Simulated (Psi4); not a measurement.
# A workflow on CH5AlOSi (SMILES [CH2]1O[SiH2][AlH]1)

Aim: a structure relaxation (singlet CH5AlOSi, wB97X-D/def2-SVPD), then a single-point energy (doublet CH5AlOSi+, U-wB97X-D/def2-SVPD), then a structure relaxation (doublet CH5AlOSi+, U-wB97X-D/def2-SVPD), then the energy (doublet CH5AlOSi−, U-wB97X-D/def2-SVPD) of CH5AlOSi. 

The results are computed with Psi4 1.11.

**1. Starting point**

The species is CH5AlOSi (9 atoms), meant as a singlet with charge 0. SMILES: `[CH2]1O[SiH2][AlH]1`. Geometry: relaxed at PBE0-D4/def2-TZVP. The run starts from this shape.

Bond lengths: C1–O2 1.447 Å, O2–Si3 1.676 Å, C1–Al4 2.001 Å, Si3–Al4 2.424 Å, C1–H5 1.096 Å, C1–H6 1.096 Å, Si3–H7 1.493 Å, Si3–H8 1.493 Å, Al4–H9 1.591 Å. Some angles: C1–O2–Si3 113.4°, O2–C1–Al4 97.8°, O2–Si3–Al4 77.1°, C1–Al4–Si3 71.7°, O2–C1–H5 109.2°, O2–C1–H6 109.2°, Al4–C1–H5 116.8°, Al4–C1–H6 116.7°, O2–Si3–H7 111.1°, O2–Si3–H8 111.0°.

**2. A geometry optimisation at wB97X-D/def2-SVPD (density fitting) (run 1)**

calc.in

```
memory 1.6 GB

molecule {
  C
  O 1 1.446629
  Si 2 1.676411 1 113.41768
  Al 1 2.000711 2 97.76027 3 -0.44899
  H 1 1.096441 2 109.20141 3 -122.36988
  H 1 1.09644 5 106.62457 2 117.90515
  H 3 1.493499 2 111.05901 1 -120.76771
  H 3 1.493299 7 105.78727 2 120.53511
  H 4 1.591172 1 135.95181 6 64.24003
  symmetry c1
}

set globals {
  basis     def2-SVPD
  reference rks
}

e_tot, wfn = optimize("wb97x-d", return_wfn=True)
print_variables()
```

Command:

```
$ psi4 -n 1 calc.in calc.out
```

calc.out:

```text
[...]
  Running in c1 symmetry.
[...]
  Nuclear repulsion =  199.222528288958785
[...]
  Multiplicity = 1
[...]
  Nalpha       = 23
  Nbeta        = 23
[...]
    Number of basis functions: 131
[...]
   @DF-RKS iter   1:  -647.75337528038540   -4.50991e-01   4.70282e-03 ADIIS/DIIS
[...]
   @DF-RKS iter   8:  -647.94307921744121   -1.62572e-11   4.41392e-09 DIIS
[...]
    Orbital Energies [Eh]
    ---------------------
    Doubly Occupied:
       1A    -66.278132     2A    -56.192974     3A    -19.250672
       4A    -10.326948     5A     -5.404868     6A     -4.260848
       7A     -3.754832     8A     -3.751729     9A     -3.751726
      10A     -2.807889    11A     -2.800396    12A     -2.798744
      13A     -1.080502    14A     -0.741156    15A     -0.613593
      16A     -0.531251    17A     -0.525753    18A     -0.496689
      19A     -0.456840    20A     -0.432028    21A     -0.353320
      22A     -0.337591    23A     -0.325050
[...]
  @DF-RKS Final Energy:  -647.94307921744121
   => Energetics <=
    Nuclear Repulsion Energy =            198.1672292411911940
    One-Electron Energy =               -1290.5771278526244714
    Two-Electron Energy =                 484.0416830988041852
    DFT Exchange-Correlation Energy =     -39.5721787997777881
    Empirical Dispersion Energy =          -0.0026849050343818
    VV10 Nonlocal Energy =                  0.0000000000000000
    Total Energy =                       -647.9430792174410954
[...]
 Multipole Moments:
 ------------------------------------------------------------------------------------
     Multipole            Electronic (a.u.)      Nuclear  (a.u.)        Total (a.u.)
 ------------------------------------------------------------------------------------
 L = 1.  Multiply by 2.5417464519 to convert [e a0] to [Debye]
 Dipole X            :          0.0035615           -0.0035347            0.0000268
 Dipole Y            :         -1.7216970            1.1718309           -0.5498661
 Dipole Z            :         -1.0880123            0.4302537           -0.6577587
 Magnitude           :                                                    0.8573209
[...]
  -Total Gradient:
     Atom            X                  Y                   Z
    ------   -----------------  -----------------  -----------------
       1        0.000005785336    -0.000219490309    -0.000015626194
       2        0.000017893506     0.000000025776    -0.000039049333
       3        0.000039501535    -0.000108789959    -0.000000485338
       4       -0.000064258337    -0.000046346830     0.000020909040
       5        0.000002980029    -0.000081750000    -0.000018384269
       6       -0.000006195634    -0.000099182666    -0.000051128155
       7       -0.000018754770    -0.000076514104    -0.000044196999
       8        0.000004370939    -0.000055123919    -0.000022967015
       9        0.000018359960    -0.000069501927    -0.000034108198
[...]
    Final optimized geometry and variables:
    Molecular point group: c1
    Full point group: C1
    Geometry (in Angstrom), charge = 0, multiplicity = 1:
    C
    O             1    1.442827
    SI            2    1.709215      1  113.427515
    AL            1    2.005940      2   97.676602      3   -0.064804
    H             1    1.104001      2  109.302119      3 -122.084394
    H             1    1.104017      5  106.299375      2  117.886989
    H             3    1.495259      2  110.610921      1 -121.124995
    H             3    1.495182      7  106.303340      2  120.102485
    H             4    1.586568      1  136.673021      6   63.862298
  Variable Map:
[...]
```

On the terminal:

```text
Optimizer: Optimization complete!
```

Run time: 78 s. Hardware: 1 thread of AMD EPYC 7R43 (Zen 3), shared host; peak memory 1.1 GiB.

Step by step:

| step | energy from the first frame kept (eV) | largest force (eV/Å) |
| --- | --- | --- |
| 0 | 0.0000 | 0.8378 |
| 1 | -0.0150 | 0.2826 |
| 2 | -0.0168 | 0.0601 |
| 3 | -0.0171 | 0.0293 |
| 4 | -0.0171 | 0.0125 |
| 5 | -0.0171 | 0.0113 |

After the run. Bond lengths: C1–O2 1.443 Å, O2–Si3 1.709 Å, C1–Al4 2.006 Å, Si3–Al4 2.427 Å, C1–H5 1.104 Å, C1–H6 1.104 Å, Si3–H7 1.495 Å, Si3–H8 1.495 Å, Al4–H9 1.587 Å. Some angles: C1–O2–Si3 113.4°, O2–C1–Al4 97.7°, O2–Si3–Al4 76.5°, C1–Al4–Si3 72.4°, O2–C1–H5 109.3°, O2–C1–H6 109.3°, Al4–C1–H5 116.9°, Al4–C1–H6 116.8°, O2–Si3–H7 110.6°, O2–Si3–H8 110.6°.

**3. The doublet cation: a single-point energy at U-wB97X-D/def2-SVPD (density fitting) (run 2)**

job.inp

```
memory 1600 mb

molecule m {
  1 2
  C     -0.312941     1.028318    -0.664672
  O      0.615612    -0.012738    -1.033101
  Si     0.765377    -1.239010     0.148103
  Al    -0.851587     0.287653     1.120004
  H     -1.102324     1.101902    -1.432968
  H      0.209953     2.000652    -0.663555
  H      2.181730    -1.350696     0.614226
  H      0.406954    -2.571190    -0.428438
  H     -1.830760     0.707108     2.295791
  symmetry c1
}

set {
  basis def2-SVPD
  reference uks
}

result, w = energy('wb97x-d', return_wfn=True)
```

Command:

```
$ psi4 -n 1 job.inp job.out
```

job.out:

```text
[...]
  Running in c1 symmetry.
[...]
  Nuclear repulsion =  198.167247257754184
[...]
  Multiplicity = 2
[...]
  Nalpha       = 23
  Nbeta        = 22
[...]
    Number of basis functions: 131
[...]
   @DF-UKS iter   1:  -647.43448520938989   -1.71557e-01   4.41044e-03 ADIIS/DIIS
[...]
   @DF-UKS iter  17:  -647.60756362938366   -7.30107e-08   8.70900e-07 DIIS
[...]
   @S^2 Observed:                7.566794301E-01
[...]
    Orbital Energies [Eh]
    ---------------------
    Alpha Occupied:
       1A    -66.526919     2A    -56.436283     3A    -19.455989
       4A    -10.557154     5A     -5.652320     6A     -4.503246
       7A     -4.004825     8A     -3.999796     9A     -3.996905
      10A     -3.048694    11A     -3.046736    12A     -3.039172
      13A     -1.292724    14A     -0.958608    15A     -0.850076
      16A     -0.751983    17A     -0.735857    18A     -0.712614
      19A     -0.656520    20A     -0.646976    21A     -0.584434
      22A     -0.557794    23A     -0.554039
    Alpha Virtual:
      24A     -0.215275    25A     -0.153733    26A     -0.129347
[...]
  @DF-UKS Final Energy:  -647.60756362938366
   => Energetics <=
    Nuclear Repulsion Energy =            198.1672472577541839
    One-Electron Energy =               -1280.1082662832777714
    Two-Electron Energy =                 473.7573316976372553
    DFT Exchange-Correlation Energy =     -39.4211913964516043
    Empirical Dispersion Energy =          -0.0026849050457983
    VV10 Nonlocal Energy =                  0.0000000000000000
    Total Energy =                       -647.6075636293836624
[...]
 Multipole Moments:
 ------------------------------------------------------------------------------------
     Multipole            Electronic (a.u.)      Nuclear  (a.u.)        Total (a.u.)
 ------------------------------------------------------------------------------------
 L = 1.  Multiply by 2.5417464519 to convert [e a0] to [Debye]
 Dipole X            :         -1.1061389            0.4943996           -0.6117393
 Dipole Y            :         -0.3248808            0.2412425           -0.0836383
 Dipole Z            :          2.2654073           -1.1205765            1.1448308
 Magnitude           :                                                    1.3007144
[...]
```

It took 29 s on 1 thread of AMD EPYC 7R43 (Zen 3), shared host; peak memory 1.1 GiB.

**4. The doublet cation: a geometry optimisation at U-wB97X-D/def2-SVPD (density fitting) (run 3)**

input.dat

```
memory 1600 MB

molecule system {
  1 2
  C
  O 1 1.442826
  Si 2 1.709215 1 113.4275
  Al 1 2.005939 2 97.67659 3 -0.06478
  H 1 1.104001 2 109.30213 3 -122.0844
  H 1 1.104017 5 106.29936 2 117.88697
  H 3 1.495259 2 110.61091 1 -121.12503
  H 3 1.495182 7 106.30332 2 120.10244
  H 4 1.586568 1 136.673 5 -63.63949
  symmetry c1
}

set globals {
  basis def2-SVPD
  reference uks
  geom_maxiter 50
}

e, wfn = optimize('wb97x-d', return_wfn=True)
```

Command:

```
$ psi4 -n 1 input.dat output.dat
```

output.dat, cut to the lines that bear on the results:

```text
[...]
  Running in c1 symmetry.
[...]
  Nuclear repulsion =  198.167273797391630
[...]
  Multiplicity = 2
[...]
  Nalpha       = 23
  Nbeta        = 22
[...]
    Number of basis functions: 131
[...]
   @DF-UKS iter   1:  -647.43448505706908   -1.71556e-01   4.41044e-03 ADIIS/DIIS
[...]
   @DF-UKS iter  10:  -647.63815946783382   -4.04725e-11   6.59133e-09 DIIS
[...]
   @S^2 Observed:                7.516066108E-01
[...]
  @DF-UKS Final Energy:  -647.63815946783382
   => Energetics <=
    Nuclear Repulsion Energy =            192.9585399596843445
    One-Electron Energy =               -1270.0235947707872128
    Two-Electron Energy =                 468.8552353584411776
    DFT Exchange-Correlation Energy =     -39.4257438797033046
    Empirical Dispersion Energy =          -0.0025961354686873
    VV10 Nonlocal Energy =                  0.0000000000000000
    Total Energy =                       -647.6381594678338161
[...]
 Multipole Moments:
[...]
  -Total Gradient:
     Atom            X                  Y                   Z
    ------   -----------------  -----------------  -----------------
       1        0.000054796841     0.000149614200    -0.000205800619
       2       -0.000145325116    -0.000062136202     0.000029329854
       3       -0.000047196179     0.000243049069    -0.000158447506
       4        0.000075541270     0.000083946001     0.000023204901
       5       -0.000036215302    -0.000039097863    -0.000135809344
       6       -0.000005552666    -0.000045176774    -0.000105240537
       7        0.000032567579     0.000118490629     0.000009367640
       8        0.000026414307     0.000037041729    -0.000112830760
       9       -0.000022041087    -0.000029137701    -0.000005829575
[...]
    Final optimized geometry and variables:
    Molecular point group: c1
    Full point group: C1
    Geometry (in Angstrom), charge = 1, multiplicity = 2:
    C
    O             1    1.438301
    SI            2    1.647040      1  121.044619
    AL            1    1.983872      2  104.426075      3   -1.349221
    H             1    1.101674      2  109.148775      3 -122.630123
    H             1    1.101707      5  107.381809      2  118.396479
    H             3    1.477745      2  115.991551      1 -105.125807
    H             3    1.477336      7  119.008395      2  145.533726
    H             4    1.562746      1  158.873868      5  -60.547971
    Psi4 run time: 0:06:33.46
[...]
```

Standard output:

```text
Optimizer: Optimization complete!
```

Run time: 6.6 min. Hardware: 1 thread of AMD EPYC 7R43 (Zen 3), shared host; peak memory 1.2 GiB.

Step by step:

| step | energy from the first frame kept (eV) | largest force (eV/Å) |
| --- | --- | --- |
| 0 | 0.0000 | 3.5241 |
| 1 | -0.5802 | 1.7420 |
| 2 | -0.7839 | 0.6947 |
| 3 | -0.7963 | 0.2809 |
| 4 | -0.8004 | 0.1325 |
| 5 | -0.8033 | 0.1538 |
| 6 | -0.8271 | 0.3873 |
| 7 | -0.8309 | 0.1247 |
| 8 | -0.8169 | 0.3886 |
| 9 | -0.8305 | 0.1542 |
| 10 | -0.8185 | 0.3152 |
| 11 | -0.8269 | 0.1431 |
| 12 | -0.8324 | 0.0560 |
| 13 | -0.8325 | 0.0252 |
| 14 | -0.8325 | 0.0206 |
| 15 | -0.8326 | 0.0151 |

After the run. Bond lengths: C1–O2 1.438 Å, O2–Si3 1.647 Å, C1–Al4 1.984 Å, C1–H5 1.102 Å, C1–H6 1.102 Å, Si3–H7 1.478 Å, Si3–H8 1.477 Å, Al4–H9 1.563 Å. Some angles: C1–O2–Si3 121.0°, O2–C1–Al4 104.4°, O2–C1–H5 109.1°, O2–C1–H6 109.3°, Al4–C1–H5 113.2°, Al4–C1–H6 113.3°, O2–Si3–H7 116.0°, O2–Si3–H8 115.8°, C1–Al4–H9 158.9°, H5–C1–H6 107.4°.

**5. The doublet anion: the energy at U-wB97X-D/def2-SVPD (density fitting) (run 4)**

job.in

```
memory 1600 MB

molecule m {
  -1 2
  C     -0.312941     1.028318    -0.664672
  O      0.615612    -0.012738    -1.033101
  Si     0.765377    -1.239010     0.148103
  Al    -0.851587     0.287653     1.120004
  H     -1.102324     1.101902    -1.432968
  H      0.209953     2.000652    -0.663555
  H      2.181730    -1.350696     0.614226
  H      0.406954    -2.571190    -0.428438
  H     -1.830760     0.707108     2.295791
  units angstrom
  symmetry c1
}

set {
  basis     def2-SVPD
  reference uks
}

energy_value, wavefunction = energy("wb97x-d", return_wfn=True)
print_variables()
```

Command:

```
$ psi4 -n 1 job.in job.out
```

job.out:

```text
[...]
  Running in c1 symmetry.
[...]
  Nuclear repulsion =  198.167247257754184
[...]
  Multiplicity = 2
[...]
  Nalpha       = 24
  Nbeta        = 23
[...]
    Number of basis functions: 131
[...]
   @DF-UKS iter   1:  -647.71696698221513   -4.54039e-01   4.99603e-03 ADIIS/DIIS
[...]
   @DF-UKS iter   9:  -647.95422909906551   -8.76809e-07   9.14200e-07 DIIS
[...]
   @S^2 Observed:                7.552668619E-01
[...]
    Orbital Energies [Eh]
    ---------------------
    Alpha Occupied:
       1A    -66.103269     2A    -55.954993     3A    -19.081424
       4A    -10.150530     5A     -5.228964     6A     -4.024847
       7A     -3.578954     8A     -3.576262     9A     -3.575347
      10A     -2.569601    11A     -2.566442    12A     -2.564852
      13A     -0.908941    14A     -0.568271    15A     -0.439453
      16A     -0.356825    17A     -0.354597    18A     -0.326473
      19A     -0.267462    20A     -0.264523    21A     -0.187188
      22A     -0.154155    23A     -0.136617    24A     -0.008656
    Alpha Virtual:
      25A      0.182778    26A      0.206088    27A      0.210657
[...]
  @DF-UKS Final Energy:  -647.95422909906551
   => Energetics <=
    Nuclear Repulsion Energy =            198.1672472577541839
    One-Electron Energy =               -1299.2598163926259076
    Two-Electron Energy =                 492.7957357593785446
    DFT Exchange-Correlation Energy =     -39.6547108185265813
    Empirical Dispersion Energy =          -0.0026849050457983
    VV10 Nonlocal Energy =                  0.0000000000000000
    Total Energy =                       -647.9542290990655147
[...]
 Multipole Moments:
 ------------------------------------------------------------------------------------
     Multipole            Electronic (a.u.)      Nuclear  (a.u.)        Total (a.u.)
 ------------------------------------------------------------------------------------
 L = 1.  Multiply by 2.5417464519 to convert [e a0] to [Debye]
 Dipole X            :          0.0350124            0.4943996            0.5294120
 Dipole Y            :         -0.3114900            0.2412425           -0.0702475
 Dipole Z            :          0.2967830           -1.1205765           -0.8237935
 Magnitude           :                                                    0.9817573
[...]
```

It took 18 s on 1 thread of AMD EPYC 7R43 (Zen 3), shared host; peak memory 1.1 GiB.

**6. Results**

```
                                                               quantity          value
                      run 1, wB97X-D/def2-SVPD: total energy at the end  -647.94308 Eh
                                run 1, wB97X-D/def2-SVPD: dipole moment         2.18 D
                                  run 1, wB97X-D/def2-SVPD: HOMO energy       -8.85 eV
                                  run 1, wB97X-D/def2-SVPD: LUMO energy       -0.31 eV
                                run 1, wB97X-D/def2-SVPD: HOMO–LUMO gap        8.53 eV
                            run 1, wB97X-D/def2-SVPD: dispersion energy   -7.05 kJ/mol
                                    doublet cation, run 2: total energy  -647.60756 Eh
              doublet cation, run 2: HOMO energy (highest over α and β)      -14.61 eV
               doublet cation, run 2: LUMO energy (lowest over α and β)       -9.41 eV
                               doublet cation, run 2: dispersion energy   -7.05 kJ/mol
                                            doublet cation, run 2: ⟨S²⟩          0.757
                         doublet cation, run 3: total energy at the end  -647.63816 Eh
              doublet cation, run 3: HOMO energy (highest over α and β)      -13.99 eV
               doublet cation, run 3: LUMO energy (lowest over α and β)       -7.62 eV
                               doublet cation, run 3: dispersion energy   -6.82 kJ/mol
                                            doublet cation, run 3: ⟨S²⟩          0.752
                                            doublet anion: total energy  -647.95423 Eh
                      doublet anion: HOMO energy (highest over α and β)       -0.24 eV
                       doublet anion: LUMO energy (lowest over α and β)        4.88 eV
                                       doublet anion: dispersion energy   -7.05 kJ/mol
                                                    doublet anion: ⟨S²⟩          0.755
adiabatic ionisation energy (to the doublet cation, no zero-point term)       8.297 eV
```

**Reading.** The adiabatic ionisation energy (to the doublet cation, no zero-point term) is 8.30 eV (191 kcal/mol). The optimisation (run 1, wB97X-D/def2-SVPD) took 6 steps and changed the energy by -0.017 eV. The optimisation (doublet cation, run 3) took 16 steps and changed the energy by -0.833 eV.
